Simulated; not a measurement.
# ZrTi2C3: what a guessed cell relaxes into

Where does this trial cell of ZrTi2C3 go when cell and atoms are let free?

Program: an electronic-structure code. Level of theory: DFT PBE, scalar-relativistic, plane waves, PAW. These are calculated values, not measurements.

## 1. The starting structure

The structure is tetragonal, space group I4/mmm (No. 139). Conventional cell: a = 3.407 Å, b = 3.407 Å, c = 14.454 Å, α = 90.00°, β = 90.00°, γ = 90.00°. Around Zr (site symmetry 4/mmm) lie 6 C at 2.41 Å. Around Ti (site symmetry 4mm) lie 6 C at 2.41 Å. C (site symmetry 4/mmm) has 4 Zr at 2.41 Å and 2 Ti at 2.41 Å as nearest neighbours. C (site symmetry 4mm) has 5 Ti at 2.41 Å and 1 Zr at 2.41 Å as nearest neighbours.

As a file:

```
Zr Ti C
1.0
    -1.70346    1.70346    7.22719
     1.70346   -1.70346    7.22719
     1.70346    1.70346   -7.22719
Zr Ti C
1 2 3
Direct
  0.50000 0.50000 0.00000
  0.83333 0.83333 0.00000
  0.16667 0.16667 0.00000
  0.00000 0.00000 0.00000
  0.33333 0.33333 0.00000
  0.66667 0.66667 0.00000
```

The start is an ordering of an alloy on its end members' structure types: elements ordered on the sites of the ZrC type, Ti/Zr on Zr (I4/mmm, No. 139).

## 2. A first look at the guess

input.yaml

```yaml
crystal:
  lattice:
    - [-1.70346402, 1.70346402, 7.22718576]
    - [1.70346402, -1.70346402, 7.22718576]
    - [1.70346402, 1.70346402, -7.22718576]
  atoms:
    - { symbol: Zr, position: [0.5, 0.5, 0.0] }
    - { symbol: Ti, position: [0.83333333, 0.83333333, 0.0] }
    - { symbol: Ti, position: [0.16666667, 0.16666667, 0.0] }
    - { symbol: C, position: [0.0, 0.0, 0.0] }
    - { symbol: C, position: [0.33333333, 0.33333333, 0.0] }
    - { symbol: C, position: [0.66666667, 0.66666667, 0.0] }
basis:
  ecutwfc: 420
kpoints:
  mp_grid: { grid: [8, 8, 8] }
hamiltonian:
  xc: pbe
scf:
  occupations: { method: gaussian, width: 0.1 }
  lower_state_search: "off"
output:
  forces: true
  stress: true
  eigenvalues: true
```

Launch:

```
$ dft run input.yaml --threads 1 --pin off --max-ram 2560MiB --backend cpu --events-out ev --progress --plain --runs-dir out
```

The program printed, shortened:

```text
[...]
SCF converged after 7 iterations
Free energy (F): -9938.455163 eV
[...]
E sigma→0 (E₀):  -9938.452828 eV
Entropy (-TS):   -0.004670 eV (-0.778 meV/atom)
Fermi energy:    11.152676 eV
[...]
--- Forces (eV/Å), atoms counted from 1 ---
  atom   1  Zr    -0.00000000     0.00000000     0.00000000
  atom   2  Ti    -0.00000000     0.00000000    -0.33410891
  atom   3  Ti     0.00000000     0.00000000     0.33410891
  atom   4  C      0.00000000     0.00000000     0.00000000
  atom   5  C      0.00000000    -0.00000000    -0.50695521
  atom   6  C      0.00000000    -0.00000000     0.50695521
[...]
--- Stress (GPa, compression-positive) ---
      -32.153917       0.000000       0.000000
        0.000000     -32.153917      -0.000000
       -0.000000      -0.000000     -33.266253
  P = ⅓ Tr σ = -32.5247 GPa (-325.247 kbar)
--- Band table (eV; the first three rows and the last of 59) ---
[...]
```

Run time: 7.7 s. Hardware: 1 thread of Arm Neoverse V2, shared host; peak memory 0.41 GiB.

The probe gives pressure -32.5 GPa, largest force 0.51 eV/Å, gap on this mesh none (metal). A guess like this is first relaxed loosely on the coarse mesh.

(Continued in part 2 of 4.)
